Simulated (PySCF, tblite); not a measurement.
**C5H14B2O: geometry, infrared bands and NMR shifts**

Wanted: the infrared bands and NMR shifts of C5H14B2O (`CBOBC(C)(C)C`), by calculation.

Programs: tblite 0.8.0 and PySCF 2.14.0, with density-fitted response routines of our own. Each step states its level of theory. These are calculated values for one molecule in the gas phase, unless marked as measured. Atoms count from 0, in the outputs and in this text.

## (1) Starting geometry

22 atoms, charge 0, multiplicity 1; geometry from: force field or distance geometry start.

Bonds of the start (Å): C0–B1 1.60, B1–O2 1.45, O2–B3 1.48, B3–C4 1.60, C4–C5 1.51, C4–C6 1.51, C4–C7 1.52, C0–H8 1.11, C0–H9 1.09, C0–H10 1.12, B1–H11 1.19, B3–H12 1.19, C5–H13 1.12, C5–H14 1.11, C5–H15 1.12, C6–H16 1.10, C6–H17 1.11, C6–H18 1.10, C7–H19 1.12, C7–H20 1.10, C7–H21 1.10.

## (2) Relaxing the molecule with GFN2-xTB

The job: settings as JSON, then the geometry in Å.

```
{"job": {"kind": "relax", "xc": "GFN2-xTB", "basis": "xTB"}, "charge": 0, "multiplicity": 1}
C      3.744300     0.440600     0.266200
B      2.454900    -0.444400     0.587000
O      1.193600     0.267900     0.655500
B      0.329800    -0.149600    -0.474600
C     -1.233400     0.007900    -0.175900
C     -1.459200    -0.238800     1.293400
C     -1.938200    -0.998500    -1.057300
C     -1.722200     1.379000    -0.608300
H      3.601800     0.883100    -0.739800
H      4.672400    -0.120700     0.381900
H      3.675300     1.298400     0.982000
H      2.448900    -1.623600     0.420200
H      0.661200    -1.187000    -0.954500
H     -0.950400    -1.200500     1.572300
H     -1.002200     0.547400     1.935900
H     -2.548300    -0.342500     1.521100
H     -1.560900    -2.009600    -0.824800
H     -1.705400    -0.707400    -2.106400
H     -3.015400    -0.866000    -0.902400
H     -2.450900     1.265400    -1.447800
H     -2.305200     1.794300     0.233200
H     -0.900900     2.024100    -0.958500
```

The run is started by

```sh
$ OMP_NUM_THREADS=1 python probes_run.py task.json out
```

The driver reads the jobs from task.json and runs them one after another.

Output:

```text
step      E/eV     max force
  0    -663.65241    4.496
  1    -664.28500    2.765
  2    -664.58268    3.028
  3    -664.70458    1.007
  4    -664.78690    0.518
  5    -664.82711    0.544
  6    -664.86906    0.552
  7    -664.91611    0.775
  8    -664.96280    0.855
  9    -665.01624    0.696
 10    -665.07455    0.571
 11    -665.13747    0.504
 12    -665.19870    0.523
 13    -665.25314    0.488
 14    -665.30814    0.544
 15    -665.37239    0.529
 16    -665.42932    0.459
 17    -665.46497    0.328
 18    -665.48398    0.263
 19    -665.49886    0.311
 20    -665.51789    0.381
 21    -665.54068    0.325
 22    -665.56226    0.270
 23    -665.57427    0.286
 24    -665.58761    0.262
 25    -665.59640    0.175
 26    -665.60372    0.185
 27    -665.61125    0.204
 28    -665.61994    0.216
 29    -665.62910    0.267
 30    -665.63919    0.325
 31    -665.64989    0.372
 32    -665.66115    0.339
 33    -665.67282    0.241
 34    -665.68348    0.262
 35    -665.69315    0.319
 36    -665.70416    0.378
 37    -665.71654    0.299
 38    -665.72898    0.259
 39    -665.73909    0.266
 40    -665.74732    0.306
 41    -665.75488    0.271
 42    -665.76251    0.186
 43    -665.76950    0.234
 44    -665.77788    0.288
 45    -665.78932    0.317
 46    -665.80354    0.345
 47    -665.81534    0.279
 48    -665.82521    0.268
 49    -665.83398    0.306
 50    -665.84733    0.286
 51    -665.85732    0.237
 52    -665.86785    0.241
 53    -665.87564    0.268
 54    -665.88356    0.228
 55    -665.89140    0.219
 56    -665.89815    0.168
 57    -665.90133    0.273
 58    -665.90623    0.113
 59    -665.90839    0.098
 60    -665.91077    0.094
 61    -665.91242    0.092
 62    -665.91381    0.070
 63    -665.91488    0.068
 64    -665.91607    0.068
 65    -665.91754    0.089
 66    -665.91932    0.099
 67    -665.92112    0.088
 68    -665.92277    0.079
 69    -665.92438    0.082
 70    -665.92604    0.096
 71    -665.92767    0.089
 72    -665.92907    0.067
 73    -665.93017    0.070
 74    -665.93102    0.061
 75    -665.93168    0.053
 76    -665.93216    0.049
 77    -665.93252    0.056
 78    -665.93290    0.055
 79    -665.93339    0.059
 80    -665.93406    0.066
 81    -665.93477    0.052
 82    -665.93528    0.041
 83    -665.93558    0.037
 84    -665.93580    0.039
 85    -665.93606    0.036
 86    -665.93631    0.043
 87    -665.93652    0.041
 88    -665.93671    0.045
 89    -665.93693    0.045
 90    -665.93720    0.039
 91    -665.93747    0.043
 92    -665.93767    0.037
 93    -665.93783    0.030
 94    -665.93800    0.036
 95    -665.93820    0.043
 96    -665.93838    0.033
 97    -665.93854    0.029
 98    -665.93871    0.030
 99    -665.93891    0.040
100    -665.93914    0.040
101    -665.93933    0.029
102    -665.93949    0.032
103    -665.93963    0.030
104    -665.93979    0.034
105    -665.93995    0.034
106    -665.94009    0.023
107    -665.94021    0.024
108    -665.94032    0.027
109    -665.94042    0.024
110    -665.94051    0.017
111    -665.94060    0.019
112    -665.94069    0.023
113    -665.94080    0.022
114    -665.94093    0.022
115    -665.94104    0.021
116    -665.94114    0.018
117    -665.94120    0.015
118    -665.94125    0.014
119    -665.94131    0.018
120    -665.94137    0.016
121    -665.94143    0.015
122    -665.94147    0.013
123    -665.94150    0.014
124    -665.94154    0.013
125    -665.94158    0.012
126    -665.94160    0.010
```

The steps of the relaxation: (not every step is listed)

| step | energy from step 0 (eV) | largest force (eV/Å) |
| --- | --- | --- |
| 0 | 0.0000 | 4.4958 |
| 1 | -0.6326 | 2.7645 |
| 2 | -0.9303 | 3.0277 |
| 3 | -1.0522 | 1.0075 |
| 4 | -1.1345 | 0.5179 |
| 5 | -1.1747 | 0.5442 |
| 6 | -1.2166 | 0.5524 |
| 7 | -1.2637 | 0.7747 |
| 8 | -1.3104 | 0.8551 |
| 19 | -1.8465 | 0.3108 |
| 30 | -1.9868 | 0.3253 |
| 41 | -2.1025 | 0.2709 |
| 52 | -2.2154 | 0.2411 |
| 63 | -2.2625 | 0.0682 |
| 74 | -2.2786 | 0.0614 |
| 85 | -2.2836 | 0.0362 |
| 96 | -2.2860 | 0.0335 |
| 107 | -2.2878 | 0.0237 |
| 118 | -2.2888 | 0.0145 |
| 121 | -2.2890 | 0.0153 |
| 122 | -2.2891 | 0.0132 |
| 123 | -2.2891 | 0.0144 |
| 124 | -2.2891 | 0.0131 |
| 125 | -2.2892 | 0.0121 |
| 126 | -2.2892 | 0.0098 |

Distances of close pairs at the start and the end, largest changes first:

| bond | before (Å) | after (Å) | change (Å) |
| --- | --- | --- | --- |
| O2–B3 | 1.482 | 1.297 | -0.186 |
| B1–O2 | 1.450 | 1.301 | -0.149 |
| C5–H13 | 1.123 | 1.088 | -0.035 |
| C0–H10 | 1.119 | 1.089 | -0.030 |
| C7–H19 | 1.117 | 1.088 | -0.030 |
| C5–H15 | 1.117 | 1.090 | -0.028 |
| C4–C5 | 1.507 | 1.533 | +0.026 |
| C6–H17 | 1.113 | 1.087 | -0.026 |

The final coordinates are the input of the step that follows.

## (3) Infrared spectrum with GFN2-xTB

The job: settings as JSON, then the geometry in Å.

```
{"job": {"kind": "ir", "xc": "GFN2-xTB", "basis": "xTB"}, "charge": 0, "multiplicity": 1}
C      3.258950     0.749435     0.557989
B      2.428506    -0.610422     0.468950
O      1.377565    -0.694461    -0.293467
B      0.277702    -0.671418    -0.979538
C     -1.105339    -0.166104    -0.301060
C     -1.059511    -0.251160     1.229166
C     -2.301989    -0.982587    -0.804787
C     -1.310512     1.305183    -0.700103
H      2.963921     1.468163    -0.202847
H      4.327638     0.574142     0.462821
H      3.108638     1.218032     1.529294
H      2.756205    -1.558328     1.094580
H      0.301089    -0.991559    -2.116373
H     -0.965161    -1.286111     1.551552
H     -0.209262     0.303478     1.621087
H     -1.969816     0.161146     1.663191
H     -2.187590    -2.031249    -0.538510
H     -2.384804    -0.914196    -1.886925
H     -3.228386    -0.616274    -0.363562
H     -1.355115     1.408871    -1.781974
H     -2.241108     1.684700    -0.279613
H     -0.492031     1.920105    -0.331508
```

Output:

```text
mode    cm-1     km/mol
  1      -8.2      0.06
  2      61.5      0.06
  3      81.3      0.42
  4     124.5      0.48
  5     146.5      0.57
  6     188.2      0.02
  7     237.1      0.06
  8     243.4      0.04
  9     256.5      0.02
 10     294.0      0.58
 11     331.3      0.29
 12     380.8      0.21
 13     390.8      0.50
 14     421.3      2.35
 15     508.2      3.61
 16     653.6     10.03
 17     739.4     12.16
 18     775.4     65.22
 19     797.7     16.04
 20     890.3    104.83
 21     899.6     21.13
 22     962.9      0.08
 23     968.2      0.59
 24     970.4      1.87
 25     975.3     43.62
 26     994.5      9.97
 27    1027.8      3.79
 28    1035.7      6.00
 29    1091.1    124.63
 30    1211.7     22.26
 31    1213.8      7.30
 32    1238.6      8.22
 33    1260.2     27.91
 34    1381.0     21.53
 35    1401.1      1.62
 36    1405.4      1.80
 37    1426.4      0.35
 38    1493.7      1.40
 39    1494.3      3.72
 40    1497.2      9.38
 41    1501.0      0.88
 42    1501.7      0.13
 43    1508.2      2.52
 44    1509.4      2.43
 45    1518.9      3.82
 46    1617.7    367.94
 47    2522.5    239.70
 48    2526.0    133.06
 49    3001.2      2.21
 50    3002.5      0.55
 51    3008.8    155.52
 52    3015.3     30.28
 53    3019.5      0.89
 54    3026.4     41.43
 55    3027.8     44.59
 56    3032.3     20.98
 57    3033.1     70.90
 58    3036.5     39.57
 59    3037.2     67.89
 60    3039.1     22.16
```

Which atoms move in the most intense modes:

| cm⁻¹ | km/mol | atoms |
| --- | --- | --- |
| 890 | 104.8 | B1 26 %, H10 21 %, H11 18 %, H9 17 % |
| 1091 | 124.6 | H12 42 %, H11 29 % |
| 1618 | 367.9 | O2 56 %, B3 22 %, B1 21 % |
| 2522 | 239.7 | H11 76 %, H12 16 % |
| 2526 | 133.1 | H12 76 %, H11 16 % |
| 3009 | 155.5 | H15 39 %, H18 31 %, H20 20 % |
| 3033 | 70.9 | H19 48 %, H16 17 %, H21 13 %, H13 11 % |
| 3037 | 67.9 | H17 71 %, H16 10 % |

## (4) Nuclear shieldings: PBE0/pcSseg-1

Same as in step 3 but for these lines:

```diff
@@ -1,2 +1,2 @@
-{"job": {"kind": "ir", "xc": "GFN2-xTB", "basis": "xTB"}, "charge": 0, "multiplicity": 1}
+{"job": {"kind": "nmr", "xc": "PBE0", "basis": "pcSseg-1"}, "charge": 0, "multiplicity": 1}
 C      3.258950     0.749435     0.557989
```

Method: GIAO PBE0/pcSseg-1 NMR shielding, non-relativistic, gas phase.

Output:

```text
coarse grid: 17368 points
cycle   1  E = -323.3592317137  dE =  7.126e-01  |g| = 7.210e-01  |ddm| = 3.817e+00
cycle   2  E = -323.2594299382  dE =  9.980e-02  |g| = 1.029e+00  |ddm| = 1.182e+00
cycle   3  E = -323.4687319405  dE = -2.093e-01  |g| = 1.359e-01  |ddm| = 7.119e-01
cycle   4  E = -323.4722293102  dE = -3.497e-03  |g| = 3.333e-02  |ddm| = 1.017e-01
cycle   5  E = -323.4724777176  dE = -2.484e-04  |g| = 7.575e-03  |ddm| = 3.153e-02
cycle   6  E = -323.4724903099  dE = -1.259e-05  |g| = 2.564e-03  |ddm| = 9.150e-03
cycle   7  E = -323.4724918204  dE = -1.510e-06  |g| = 4.642e-04  |ddm| = 2.266e-03
final grid: 164872 points
cycle   8  E = -323.5310817843  dE = -7.295e-05  |g| = 1.267e-02  |ddm| = 3.581e-02
cycle   9  E = -323.5310510042  dE =  3.078e-05  |g| = 1.807e-02  |ddm| = 2.103e-02
cycle  10  E = -323.5311175209  dE = -6.652e-05  |g| = 1.879e-03  |ddm| = 1.185e-02
cycle  11  E = -323.5311182610  dE = -7.401e-07  |g| = 3.288e-04  |ddm| = 1.511e-03
cycle  12  E = -323.5311182789  dE = -1.794e-08  |g| = 1.010e-04  |ddm| = 3.024e-04
cycle  13  E = -323.5311182814  dE = -2.490e-09  |g| = 3.156e-05  |ddm| = 1.160e-04
cycle  14  E = -323.5311182816  dE = -2.049e-10  |g| = 7.530e-06  |ddm| = 2.887e-05
converged SCF energy = -323.5311182816

GIAO shielding tensors (ppm)
atom      isotropic    diamagn.    paramagn.     s11        s22        s33       span
  0 C      175.956     254.246     -78.290    160.764    172.807    194.297     33.533
  1 B       57.554     194.887    -137.332      3.922     61.548    107.194    103.272
  2 O       24.399     391.870    -367.472    -88.297     74.135     87.359    175.656
  3 B       57.496     197.220    -139.724     11.485     62.278     98.726     87.241
  4 C      160.816     248.899     -88.083    150.526    161.333    170.590     20.065
  5 C      160.048     250.613     -90.565    146.413    149.010    184.723     38.310
  6 C      158.447     247.249     -88.801    142.201    147.507    185.633     43.433
  7 C      160.663     249.761     -89.098    144.204    150.783    187.000     42.796
  8 H       31.457      33.138      -1.681     27.546     30.888     35.936      8.390
  9 H       30.900      27.731       3.169     27.481     28.152     37.067      9.586
 10 H       31.023      31.140      -0.118     27.552     29.423     36.094      8.542
 11 H       26.069      30.486      -4.418     23.986     26.049     28.172      4.186
 12 H       26.273      31.737      -5.464     23.940     25.109     29.770      5.830
 13 H       30.886      33.088      -2.202     27.388     27.924     37.346      9.958
 14 H       30.779      34.547      -3.768     26.300     29.579     36.458     10.159
 15 H       31.059      33.063      -2.004     27.530     29.162     36.485      8.955
 16 H       30.689      30.717      -0.028     26.495     28.139     37.433     10.938
 17 H       30.397      30.667      -0.270     26.424     27.909     36.857     10.432
 18 H       30.895      30.890       0.005     27.449     28.908     36.327      8.878
 19 H       30.619      32.086      -1.467     26.831     27.904     37.122     10.291
 20 H       30.938      32.244      -1.307     27.824     28.533     36.456      8.632
 21 H       30.978      33.302      -2.324     26.141     29.498     37.297     11.156
```

Run time: 41 s. Hardware: 1 thread of Arm Neoverse V1, shared host; peak memory 1 GiB.

The references, computed at this level on geometries of the same kind, shield at (ppm): 1H TMS 31.72, 13C TMS 186.9, 17O H2O 336.1, 11B BF3·OEt2 100.1. Their shielding less the atom's gives the shift. The references are single molecules in the gas phase, so shifts against H2O, NH3, PH3, H3PO4 or CFCl3 are not on the usual liquid scales and can be off by tens of ppm. Atoms listed in one row are averaged.

| atoms | environment | σ (ppm) | δ (ppm) | δ scaled to CDCl3 |
| --- | --- | --- | --- | --- |
| C5, C6, C7 | methyl carbon | 159.7 | 27.2 | 24.6 |
| C4 | fully substituted sp3 carbon bonded to B | 160.8 | 26.1 | 23.6 |
| C0 | methyl carbon bonded to B | 176.0 | 11.0 | 8.8 |
| H11 | hydrogen on a boron bonded to C, O | 26.07 | 5.65 | – |
| H12 | hydrogen on a boron bonded to C, O | 26.27 | 5.44 | – |
| H13, H14, H15, H16, H17 and 4 more | hydrogen on a methyl carbon | 30.80 | 0.91 | 0.97 |
| H8, H9, H10 | hydrogen on a methyl carbon bonded to B | 31.13 | 0.59 | 0.66 |
| B3 | boron bonded to C, O, H | 57.5 | 42.6 | – |
| B1 | boron bonded to C, O, H | 57.6 | 42.5 | – |
| O2 | oxygen bonded to 2 B | 24.4 | 311.7 | – |

The scaled column applies a straight-line fit of computed shieldings to shifts measured in CDCl3 (root-mean-square error 0.16 ppm for H, 1.9 ppm for C).

Charges from the same density, by scheme (e):

| atoms | Mulliken | IAO | Hirshfeld | ESP fit |
| --- | --- | --- | --- | --- |
| C0 | -0.54 | -0.59 | -0.20 | -0.61 |
| B1 | 0.34 | 0.29 | 0.22 | 0.56 |
| O2 | -0.33 | -0.30 | -0.15 | -0.29 |
| B3 | 0.47 | 0.27 | 0.21 | 0.18 |
| C4 | -0.70 | -0.09 | -0.04 | 0.62 |
| C5, C6, C7 | -0.18 | -0.41 | -0.12 | -0.54 |

Mayer bond orders: C0–B1 1.02, B1–O2 1.18, O2–B3 1.19, B3–C4 0.86, C4–C5 1.03, C4–C6 1.02, C4–C7 1.02.

## (5) Results

| quantity | value |
| --- | --- |
| strongest single infrared mode (GFN2-xTB) | 1618 cm⁻¹, 368 km/mol |
| zero-point energy (GFN2-xTB) | 117.2 kcal/mol |
| 13C shifts against TMS (PBE0/pcSseg-1, means over atoms taken as alike) | 27.2, 26.1, 11.0 ppm |
| 1H shifts against TMS (PBE0/pcSseg-1, means over atoms taken as alike) | 5.65, 5.44, 0.91, 0.59 ppm |
| 11B shifts against BF3·OEt2 (PBE0/pcSseg-1) | 42.6, 42.5 ppm |
| 17O shifts against H2O (PBE0/pcSseg-1) | 311.7 ppm |

What this shows: The optimisation took 126 steps and gained 2.289 eV; among the close pairs (by a distance rule), O2–B3 changed most, from 1.482 to 1.297 Å. The lowest mode is slightly imaginary (8i cm⁻¹), a soft motion within the noise of the Hessian, so the minimum is not strictly shown. The strongest single mode, at 1618 cm⁻¹, moves mainly O2. Unscaled tight-binding wavenumbers are off by several per cent, some by more. Its intensities can rank the bands wrongly. At PBE0/pcSseg-1: The largest span, 176 ppm, is at O2, where the paramagnetic term is -367 ppm.
